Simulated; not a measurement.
# C12H20O4Sn: relaxing the atoms, part 2 of 2

The task, for C12H20O4Sn: 2 runs in a chain (relaxing the atoms).

DFT PBE+D3(BJ), Gaussian basis def2-SVP, and further levels as typed in the inputs. Earlier steps stand in the parts before.

## (3) Relaxing the atoms: B3LYP+D3(BJ), Gaussian basis def2-TZVP

It takes the final geometry of step 2.

The input, input.yaml:

```yaml
relax:
  f_tol: 0.001
  max_steps: 200
crystal:
  periodic: [false, false, false]
  atoms:
    - { symbol: Sn, position_ang: [-4.731e-05, -0.0160505, -0.00352422] }
    - { symbol: O, position_ang: [1.62715719, 1.51998932, 0.14574145] }
    - { symbol: O, position_ang: [1.67404514, -1.51005489, 0.14296942] }
    - { symbol: C, position_ang: [2.88156899, 1.29810964, 0.00909571] }
    - { symbol: C, position_ang: [2.92056508, -1.2506683, 0.00605099] }
    - { symbol: C, position_ang: [3.51427442, 0.03351793, -0.097045] }
    - { symbol: H, position_ang: [4.60617365, 0.05057407, -0.21323708] }
    - { symbol: C, position_ang: [3.74252852, 2.54355957, -0.02241048] }
    - { symbol: C, position_ang: [3.81981211, -2.46882076, -0.02947342] }
    - { symbol: H, position_ang: [3.39974162, 3.20053767, -0.8477276] }
    - { symbol: H, position_ang: [3.58745728, 3.11360839, 0.91654002] }
    - { symbol: H, position_ang: [4.81929991, 2.32729906, -0.14571946] }
    - { symbol: H, position_ang: [3.49706609, -3.1335444, -0.85666237] }
    - { symbol: H, position_ang: [4.88933898, -2.21910798, -0.15267071] }
    - { symbol: H, position_ang: [3.68297872, -3.04622263, 0.90780922] }
    - { symbol: O, position_ang: [-1.65503418, -1.5308168, -0.15617277] }
    - { symbol: O, position_ang: [-1.64741306, 1.49915693, -0.14588843] }
    - { symbol: C, position_ang: [-2.90421131, -1.28837663, -0.01218892] }
    - { symbol: C, position_ang: [-2.89818932, 1.26060984, -0.00371981] }
    - { symbol: C, position_ang: [-3.51399348, -0.01249518, 0.10024994] }
    - { symbol: H, position_ang: [-4.60546891, -0.01009852, 0.22176147] }
    - { symbol: C, position_ang: [-3.78745041, -2.51823649, 0.02123088] }
    - { symbol: C, position_ang: [-3.77494577, 2.49470651, 0.03748172] }
    - { symbol: H, position_ang: [-3.64464007, -3.09112527, -0.91791454] }
    - { symbol: H, position_ang: [-3.45466311, -3.18105526, 0.8460121] }
    - { symbol: H, position_ang: [-4.85992851, -2.28285952, 0.14711814] }
    - { symbol: H, position_ang: [-3.62834554, 3.07334207, -0.89753612] }
    - { symbol: H, position_ang: [-4.84869603, 2.26389958, 0.16085367] }
    - { symbol: H, position_ang: [-3.43945362, 3.15012645, 0.86708117] }
    - { symbol: C, position_ang: [-0.20550524, -0.03713148, 2.13546418] }
    - { symbol: C, position_ang: [0.20559824, -0.02602653, -2.14248236] }
    - { symbol: H, position_ang: [-1.27824711, -0.02227489, 2.40169893] }
    - { symbol: H, position_ang: [0.27636769, -0.95655947, 2.51562297] }
    - { symbol: H, position_ang: [0.30665896, 0.85671019, 2.53641052] }
    - { symbol: H, position_ang: [-0.32235395, 0.85984028, -2.54062438] }
    - { symbol: H, position_ang: [1.27790422, 0.00859371, -2.40862557] }
    - { symbol: H, position_ang: [-0.25992985, -0.95265574, -2.52552924] }
basis:
  gaussian: { orbitals: def2-TZVP }
hamiltonian:
  xc: { name: B3LYP }
  dispersion: d3bj
```

The run is started by

```console
$ dft run input.yaml --threads 8 --pin off --max-ram 20480MiB --backend cpu --events-out ev --progress --plain --runs-dir out
```

Log:

```text
Warning: RAYON_NUM_THREADS=8 ignored (pool sized by the plan → 8); use --threads N
The last accepted step is kept in <dir> (removed where the run ends without a failure and the disk answers)
Engine: dft, x86_64-unknown-linux-gnu
Functional definition: B3LYP
  parameter a0 = 0.2
  parameter ax = 0.72
  parameter ac = 0.81
  exchange = (1 - a0 - ax)*slater_x + ax*b88_x + a0*exact_x
  correlation = (1 - ac)*vwn_rpa_c + ac*lyp_c
4076 factors; their error is unknown
mean field evaluation 1: about -26763.7338 eV, gradient 1.4e2 eV
mean field evaluation 2: about -26741.4039 eV, gradient 1.7e2 eV
mean field evaluation 4: about -26802.1117 eV, gradient 1.2e1 eV
mean field evaluation 8: about -26802.4145 eV, gradient 5.9e-1 eV
mean field evaluation 16: about -26802.4319 eV, gradient 2.1e-3 eV
mean field -26802.43188946 eV, -984.9712045967 hartree, gradient 1.4e-5 eV, S^2 0.000000; 0 other end points of the search recorded, 0 dependent functions left out
the calculation of the forces begins
reference -26802.43242772 eV, -984.9712243774 hartree; 73, 73 occupied and 593, 593 virtual orbitals, 4076 factors
relax step   1: F+E_penalty+E_count = -26804.34864675 eV  Δ(F+E_penalty+E_count) = +0.000e0 eV  max|allowed force component| = 6.366e-1 eV/Å  Δτ_max = 0.0000 Å  (37 SCF iters, accepted)
these checks for a lower state are left out or cut short: starts, cluster_reference, orbital_swaps, neighbouring_geometries, increment
4076 factors; their error is unknown
mean field -26802.56001097 eV, -984.9759129753 hartree, gradient 1.4e-5 eV, S^2 0.000000; 0 other end points of the search recorded, 0 dependent functions left out
the calculation of the forces begins
reference -26802.56054316 eV, -984.9759325329 hartree; 73, 73 occupied and 593, 593 virtual orbitals, 4076 factors
relax step   2: F+E_penalty+E_count = -26804.50001334 eV  Δ(F+E_penalty+E_count) = -1.514e-1 eV  max|allowed force component| = 2.176e-1 eV/Å  Δτ_max = 0.0430 Å  (36 SCF iters, accepted)
these checks for a lower state are left out or cut short: starts, cluster_reference, orbital_swaps, neighbouring_geometries, increment
4076 factors; their error is unknown
mean field evaluation 32: about -26802.5588 eV, gradient 7.7e-3 eV
mean field -26802.57086531 eV, -984.9763118653 hartree, gradient 1.3e-5 eV, S^2 0.000000; 0 other end points of the search recorded, 0 dependent functions left out
the calculation of the forces begins
reference -26802.57139623 eV, -984.9763313760 hartree; 73, 73 occupied and 593, 593 virtual orbitals, 4076 factors
relax step   3: F+E_penalty+E_count = -26804.51130632 eV  Δ(F+E_penalty+E_count) = -1.129e-2 eV  max|allowed force component| = 4.828e-2 eV/Å  Δτ_max = 0.0231 Å  (37 SCF iters, accepted)
[... from here on, the SCF cycles and remarks between the steps are left out ...]
relax step   4: F+E_penalty+E_count = -26804.51158477 eV  Δ(F+E_penalty+E_count) = -2.785e-4 eV  max|allowed force component| = 4.483e-2 eV/Å  Δτ_max = 0.0189 Å  (36 SCF iters, accepted)
relax step   5: F+E_penalty+E_count = -26804.51240297 eV  Δ(F+E_penalty+E_count) = -8.182e-4 eV  max|allowed force component| = 1.055e-2 eV/Å  Δτ_max = 0.0074 Å  (36 SCF iters, accepted)
relax step   6: F+E_penalty+E_count = -26804.51242660 eV  Δ(F+E_penalty+E_count) = -2.363e-5 eV  max|allowed force component| = 5.085e-3 eV/Å  Δτ_max = 0.0030 Å  (37 SCF iters, accepted)
relax step   7: F+E_penalty+E_count = -26804.51246938 eV  Δ(F+E_penalty+E_count) = -4.278e-5 eV  max|allowed force component| = 8.065e-3 eV/Å  Δτ_max = 0.0097 Å  (36 SCF iters, accepted)
relax step   8: F+E_penalty+E_count = -26804.51251029 eV  Δ(F+E_penalty+E_count) = -4.092e-5 eV  max|allowed force component| = 1.406e-2 eV/Å  Δτ_max = 0.0122 Å  (36 SCF iters, accepted)
relax step   9: F+E_penalty+E_count = -26804.51262404 eV  Δ(F+E_penalty+E_count) = -1.137e-4 eV  max|allowed force component| = 2.840e-2 eV/Å  Δτ_max = 0.0560 Å  (36 SCF iters, accepted)
relax step  10: F+E_penalty+E_count = -26804.51277646 eV  Δ(F+E_penalty+E_count) = -1.524e-4 eV  max|allowed force component| = 2.860e-2 eV/Å  Δτ_max = 0.0105 Å  (36 SCF iters, accepted)
relax step  11: F+E_penalty+E_count = -26804.51289885 eV  Δ(F+E_penalty+E_count) = -1.224e-4 eV  max|allowed force component| = 1.726e-1 eV/Å  Δτ_max = 0.1951 Å  (36 SCF iters, accepted)
relax step  12: F+E_penalty+E_count = -26804.51450294 eV  Δ(F+E_penalty+E_count) = -1.604e-3 eV  max|allowed force component| = 8.487e-2 eV/Å  Δτ_max = 0.0330 Å  (36 SCF iters, accepted)
relax step  13: F+E_penalty+E_count = -26804.51495464 eV  Δ(F+E_penalty+E_count) = -4.517e-4 eV  max|allowed force component| = 3.648e-2 eV/Å  Δτ_max = 0.0160 Å  (37 SCF iters, accepted)
relax step  14: F+E_penalty+E_count = -26804.51586180 eV  Δ(F+E_penalty+E_count) = -9.072e-4 eV  max|allowed force component| = 3.228e-2 eV/Å  Δτ_max = 0.0247 Å  (36 SCF iters, accepted)
relax step  15: F+E_penalty+E_count = -26804.51758982 eV  Δ(F+E_penalty+E_count) = -1.728e-3 eV  max|allowed force component| = 5.051e-2 eV/Å  Δτ_max = 0.0798 Å  (35 SCF iters, accepted)
relax step  16: F+E_penalty+E_count = -26804.51789957 eV  Δ(F+E_penalty+E_count) = -3.097e-4 eV  max|allowed force component| = 2.376e-1 eV/Å  Δτ_max = 0.1997 Å  (36 SCF iters, accepted)
relax step  17: F+E_penalty+E_count = -26804.52158021 eV  Δ(F+E_penalty+E_count) = -3.681e-3 eV  max|allowed force component| = 9.526e-2 eV/Å  Δτ_max = 0.0341 Å  (37 SCF iters, accepted)
relax step  18: F+E_penalty+E_count = -26804.52393420 eV  Δ(F+E_penalty+E_count) = -2.354e-3 eV  max|allowed force component| = 4.746e-2 eV/Å  Δτ_max = 0.0537 Å  (36 SCF iters, accepted)
relax step  19: F+E_penalty+E_count = -26804.52902085 eV  Δ(F+E_penalty+E_count) = -5.087e-3 eV  max|allowed force component| = 8.016e-2 eV/Å  Δτ_max = 0.1992 Å  (36 SCF iters, accepted)
relax step  20: F+E_penalty+E_count = -26804.52714861 eV  Δ(F+E_penalty+E_count) = +1.872e-3 eV  max|allowed force component| = 1.882e-1 eV/Å  Δτ_max = 0.1928 Å  (36 SCF iters, rejected (line search))
relax step  21: F+E_penalty+E_count = -26804.53144859 eV  Δ(F+E_penalty+E_count) = -2.428e-3 eV  max|allowed force component| = 5.719e-2 eV/Å  Δτ_max = 0.0940 Å  (35 SCF iters, accepted)
relax step  22: F+E_penalty+E_count = -26804.53140943 eV  Δ(F+E_penalty+E_count) = +3.915e-5 eV  max|allowed force component| = 5.966e-2 eV/Å  Δτ_max = 0.0976 Å  (35 SCF iters, rejected (line search))
relax step  23: F+E_penalty+E_count = -26804.53235604 eV  Δ(F+E_penalty+E_count) = -9.075e-4 eV  max|allowed force component| = 2.746e-2 eV/Å  Δτ_max = 0.0475 Å  (36 SCF iters, accepted)
relax step  24: F+E_penalty+E_count = -26804.53192648 eV  Δ(F+E_penalty+E_count) = +4.296e-4 eV  max|allowed force component| = 6.821e-2 eV/Å  Δτ_max = 0.0487 Å  (36 SCF iters, rejected (line search))
relax step  25: F+E_penalty+E_count = -26804.53263905 eV  Δ(F+E_penalty+E_count) = -2.830e-4 eV  max|allowed force component| = 9.051e-3 eV/Å  Δτ_max = 0.0232 Å  (37 SCF iters, accepted)
relax step  26: F+E_penalty+E_count = -26804.53256946 eV  Δ(F+E_penalty+E_count) = +6.959e-5 eV  max|allowed force component| = 2.113e-2 eV/Å  Δτ_max = 0.0243 Å  (37 SCF iters, rejected (line search))
relax step  27: F+E_penalty+E_count = -26804.53271663 eV  Δ(F+E_penalty+E_count) = -7.757e-5 eV  max|allowed force component| = 5.553e-3 eV/Å  Δτ_max = 0.0119 Å  (37 SCF iters, accepted)
relax step  28: F+E_penalty+E_count = -26804.53271402 eV  Δ(F+E_penalty+E_count) = +2.603e-6 eV  max|allowed force component| = 9.841e-3 eV/Å  Δτ_max = 0.0103 Å  (37 SCF iters, rejected (line search))
relax step  29: F+E_penalty+E_count = -26804.53272885 eV  Δ(F+E_penalty+E_count) = -1.222e-5 eV  max|allowed force component| = 4.348e-3 eV/Å  Δτ_max = 0.0050 Å  (37 SCF iters, accepted)
relax step  30: F+E_penalty+E_count = -26804.53272969 eV  Δ(F+E_penalty+E_count) = -8.434e-7 eV  max|allowed force component| = 5.231e-3 eV/Å  Δτ_max = 0.0079 Å  (37 SCF iters, accepted)
relax step  31: F+E_penalty+E_count = -26804.53273793 eV  Δ(F+E_penalty+E_count) = -8.238e-6 eV  max|allowed force component| = 2.853e-3 eV/Å  Δτ_max = 0.0027 Å  (37 SCF iters, accepted)
relax step  32: F+E_penalty+E_count = -26804.53273975 eV  Δ(F+E_penalty+E_count) = -1.828e-6 eV  max|allowed force component| = 3.005e-3 eV/Å  Δτ_max = 0.0031 Å  (37 SCF iters, accepted)
relax step  33: F+E_penalty+E_count = -26804.53274410 eV  Δ(F+E_penalty+E_count) = -4.342e-6 eV  max|allowed force component| = 2.193e-3 eV/Å  Δτ_max = 0.0020 Å  (37 SCF iters, accepted)
relax step  34: F+E_penalty+E_count = -26804.53274799 eV  Δ(F+E_penalty+E_count) = -3.893e-6 eV  max|allowed force component| = 1.344e-3 eV/Å  Δτ_max = 0.0028 Å  (37 SCF iters, accepted)
relax step  35: F+E_penalty+E_count = -26804.53275312 eV  Δ(F+E_penalty+E_count) = -5.125e-6 eV  max|allowed force component| = 2.233e-3 eV/Å  Δτ_max = 0.0051 Å  (37 SCF iters, accepted)
relax step  36: F+E_penalty+E_count = -26804.53275395 eV  Δ(F+E_penalty+E_count) = -8.350e-7 eV  max|allowed force component| = 3.754e-3 eV/Å  Δτ_max = 0.0052 Å  (37 SCF iters, accepted)
relax step  37: F+E_penalty+E_count = -26804.53275629 eV  Δ(F+E_penalty+E_count) = -2.336e-6 eV  max|allowed force component| = 1.789e-3 eV/Å  Δτ_max = 0.0008 Å  (37 SCF iters, accepted)
relax step  38: F+E_penalty+E_count = -26804.53275659 eV  Δ(F+E_penalty+E_count) = -3.010e-7 eV  max|allowed force component| = 1.492e-3 eV/Å  Δτ_max = 0.0007 Å  (37 SCF iters, accepted)
these checks for a lower state are left out or cut short: starts, cluster_reference, orbital_swaps, neighbouring_geometries, increment
4076 factors; their error is unknown
mean field evaluation 288: about -26802.6049 eV, gradient 1.3e-5 eV
mean field -26802.60490898 eV, -984.9775629468 hartree, gradient 1.6e-5 eV, S^2 0.000000; 0 other end points of the search recorded, 0 dependent functions left out
the calculation of the forces begins
reference -26802.60543861 eV, -984.9775824104 hartree; 73, 73 occupied and 593, 593 virtual orbitals, 4076 factors
relax step  39: F+E_penalty+E_count = -26804.53275688 eV  Δ(F+E_penalty+E_count) = -2.920e-7 eV  max|allowed force component| = 6.061e-4 eV/Å  Δτ_max = 0.0002 Å  (37 SCF iters, accepted)
4076 factors; their error is unknown
mean field evaluation 320: about -26802.6049 eV, gradient 1.8e-5 eV
mean field -26802.60490898 eV, -984.9775629468 hartree, gradient 1.6e-5 eV, S^2 0.000000; 1 other end points of the search recorded, 0 dependent functions left out
the calculation of the forces begins
reference -26802.60543861 eV, -984.9775824104 hartree; 73, 73 occupied and 593, 593 virtual orbitals, 4076 factors
Total energy: -26804.53328651 eV, -985.0484295141 hartree
Atom 0 at     0.001811    -0.282306    -0.000948 Å, force     0.000082    -0.000079     0.000075 eV/Å
Atom 1 at     1.410719     1.358417     0.105563 Å, force    -0.000098     0.000119     0.000110 eV/Å
Atom 2 at     1.916269    -1.539743     0.150613 Å, force     0.000066     0.000206     0.000052 eV/Å
Atom 3 at     2.681401     1.343923    -0.003512 Å, force     0.000094    -0.000183    -0.000216 eV/Å
Atom 4 at     3.102933    -1.129877     0.029642 Å, force     0.000203    -0.000509     0.000100 eV/Å
Atom 5 at     3.504144     0.217634    -0.068312 Å, force    -0.000131     0.000191    -0.000062 eV/Å
Atom 6 at     4.563198     0.401053    -0.165678 Å, force     0.000006     0.000030     0.000004 eV/Å
Atom 7 at     3.313034     2.710575    -0.053638 Å, force    -0.000031     0.000193     0.000076 eV/Å
Atom 8 at     4.165213    -2.200946     0.002145 Å, force    -0.000100     0.000161     0.000065 eV/Å
Atom 9 at     2.893871     3.265633    -0.895051 Å, force     0.000109    -0.000110     0.000185 eV/Å
Atom 10 at     3.048573     3.257228     0.853662 Å, force     0.000050    -0.000119    -0.000159 eV/Å
Atom 11 at     4.396053     2.668960    -0.148382 Å, force    -0.000133     0.000030     0.000026 eV/Å
Atom 12 at     3.956488    -2.885962    -0.821756 Å, force     0.000085     0.000001    -0.000064 eV/Å
Atom 13 at     5.169670    -1.797182    -0.107527 Å, force    -0.000016     0.000002    -0.000013 eV/Å
Atom 14 at     4.106697    -2.781265     0.924959 Å, force    -0.000049    -0.000028    -0.000092 eV/Å
Atom 15 at    -1.896179    -1.563676    -0.158954 Å, force    -0.000353     0.000380     0.000007 eV/Å
Atom 16 at    -1.428276     1.340518    -0.099082 Å, force    -0.000140     0.000049    -0.000109 eV/Å
Atom 17 at    -3.088037    -1.169880    -0.035602 Å, force     0.000085    -0.000606     0.000016 eV/Å
Atom 18 at    -2.698640     1.308978     0.010151 Å, force     0.000044    -0.000171    -0.000035 eV/Å
Atom 19 at    -3.506684     0.171788     0.069334 Å, force     0.000160     0.000184     0.000028 eV/Å
Atom 20 at    -4.568008     0.340945     0.167826 Å, force     0.000092     0.000018    -0.000011 eV/Å
Atom 21 at    -4.136268    -2.254813    -0.012939 Å, force     0.000095     0.000171     0.000030 eV/Å
Atom 22 at    -3.347954     2.667043     0.067237 Å, force    -0.000046     0.000139    -0.000009 eV/Å
Atom 23 at    -4.068214    -2.832203    -0.936909 Å, force    -0.000029     0.000007     0.000047 eV/Å
Atom 24 at    -3.920300    -2.938927     0.809876 Å, force    -0.000025    -0.000011    -0.000035 eV/Å
Atom 25 at    -5.146141    -1.864512     0.095730 Å, force     0.000070    -0.000007     0.000011 eV/Å
Atom 26 at    -3.091606     3.221256    -0.837809 Å, force     0.000013    -0.000113     0.000164 eV/Å
Atom 27 at    -4.430245     2.610891     0.162824 Å, force     0.000201     0.000026    -0.000049 eV/Å
Atom 28 at    -2.935159     3.223640     0.910769 Å, force    -0.000139    -0.000071    -0.000147 eV/Å
Atom 29 at    -0.167488    -0.576860     2.098693 Å, force     0.000036     0.000078     0.000074 eV/Å
Atom 30 at     0.174907    -0.563930    -2.102049 Å, force    -0.000221     0.000140    -0.000070 eV/Å
Atom 31 at    -1.134057    -0.206199     2.433255 Å, force     0.000000    -0.000028     0.000035 eV/Å
Atom 32 at    -0.083710    -1.641444     2.305422 Å, force    -0.000054     0.000011    -0.000028 eV/Å
Atom 33 at     0.638558    -0.038101     2.591851 Å, force    -0.000064    -0.000047    -0.000075 eV/Å
Atom 34 at    -0.638067    -0.033151    -2.592481 Å, force     0.000084    -0.000058    -0.000008 eV/Å
Atom 35 at     1.136584    -0.179068    -2.434664 Å, force     0.000002    -0.000016     0.000014 eV/Å
Atom 36 at     0.104928    -1.628440    -2.314218 Å, force     0.000054     0.000017     0.000062 eV/Å
Dipole moment:    -0.000831     0.125436     0.000519 e Å
```

Wall time 17 min (8 threads of Intel Xeon Platinum 8488C (Sapphire Rapids), shared host); peak memory 7.7 GiB.

Step by step:

```csv
step,E - E(step 1) (eV),largest force component (eV/Å)
1,0.0000,0.6366
2,-0.1514,0.2176
3,-0.1627,0.0483
4,-0.1629,0.0448
5,-0.1638,0.0106
6,-0.1638,0.0051
7,-0.1638,0.0081
8,-0.1639,0.0141
9,-0.1640,0.0284
10,-0.1641,0.0286
11,-0.1643,0.1726
12,-0.1659,0.0849
13,-0.1663,0.0365
14,-0.1672,0.0323
15,-0.1689,0.0505
16,-0.1693,0.2376
17,-0.1729,0.0953
18,-0.1753,0.0475
19,-0.1804,0.0802
20,-0.1785,0.1882
21,-0.1828,0.0572
22,-0.1828,0.0597
23,-0.1837,0.0275
24,-0.1833,0.0682
25,-0.1840,0.0091
26,-0.1839,0.0211
27,-0.1841,0.0056
28,-0.1841,0.0098
29,-0.1841,0.0043
30,-0.1841,0.0052
31,-0.1841,0.0029
32,-0.1841,0.0030
33,-0.1841,0.0022
34,-0.1841,0.0013
35,-0.1841,0.0022
36,-0.1841,0.0038
37,-0.1841,0.0018
38,-0.1841,0.0015
39,-0.1841,0.0006
```

Step 1 is the start. Steps 20, 22, 24, 26, 28 were tried and not accepted.

Before: Bond lengths (14 of 38 bonds, heavy atoms first): Sn1–O2 2.243 Å, Sn1–O3 2.249 Å, O2–C4 1.281 Å, O3–C5 1.281 Å, C4–C6 1.418 Å, C5–C6 1.419 Å, C4–C8 1.514 Å, C5–C9 1.515 Å, Sn1–O16 2.249 Å, Sn1–O17 2.243 Å, O16–C18 1.281 Å, O17–C19 1.281 Å, C18–C20 1.419 Å, C19–C20 1.418 Å. Angles (14 of 73 angles, heavy atoms first): Sn1–O2–C4 125.8°, O2–Sn1–O3 84.9°, O2–Sn1–O16 179.1°, O2–Sn1–O17 94.3°, O2–Sn1–C30 90.6°, O2–Sn1–C31 90.0°, O3–Sn1–O16 96.0°, O3–Sn1–O17 179.1°, O3–Sn1–C30 90.0°, O3–Sn1–C31 89.5°, O16–Sn1–O17 84.8°, O16–Sn1–C30 89.5°, O16–Sn1–C31 90.0°, O17–Sn1–C30 90.0°.

After: Bond lengths (14 of 38 bonds, heavy atoms first): Sn1–O2 2.165 Å, Sn1–O3 2.295 Å, O2–C4 1.275 Å, O3–C5 1.261 Å, C4–C6 1.396 Å, C5–C6 1.409 Å, C4–C8 1.506 Å, C5–C9 1.509 Å, Sn1–O16 2.295 Å, Sn1–O17 2.165 Å, O16–C18 1.261 Å, O17–C19 1.275 Å, C18–C20 1.409 Å, C19–C20 1.396 Å. Angles (14 of 73 angles, heavy atoms first): Sn1–O2–C4 129.5°, O2–Sn1–O3 82.5°, O2–Sn1–O16 164.7°, O2–Sn1–O17 82.2°, O2–Sn1–C30 96.2°, O2–Sn1–C31 95.5°, O3–Sn1–O16 112.9°, O3–Sn1–O17 164.7°, O3–Sn1–C30 85.7°, O3–Sn1–C31 85.7°, O16–Sn1–O17 82.5°, O16–Sn1–C30 85.7°, O16–Sn1–C31 85.7°, O17–Sn1–C30 95.5°.

## (4) Summary of results

This closing draws on all 2 parts.

```
step                                   level  energy (eV)  charge  2S+1 typed  ⟨S²⟩  dipole (D)     time
   2     PBE+D3(BJ), Gaussian basis def2-SVP   -26752.054       0           1  0.00        0.03  7.8 min
   3  B3LYP+D3(BJ), Gaussian basis def2-TZVP   -26804.533       0           1  0.00        0.60   17 min
```

Totals of different systems or levels have different zeros; only balanced differences at one level mean anything.

What this shows: The rows set the runs side by side; convergence of the settings was not tested in this session.
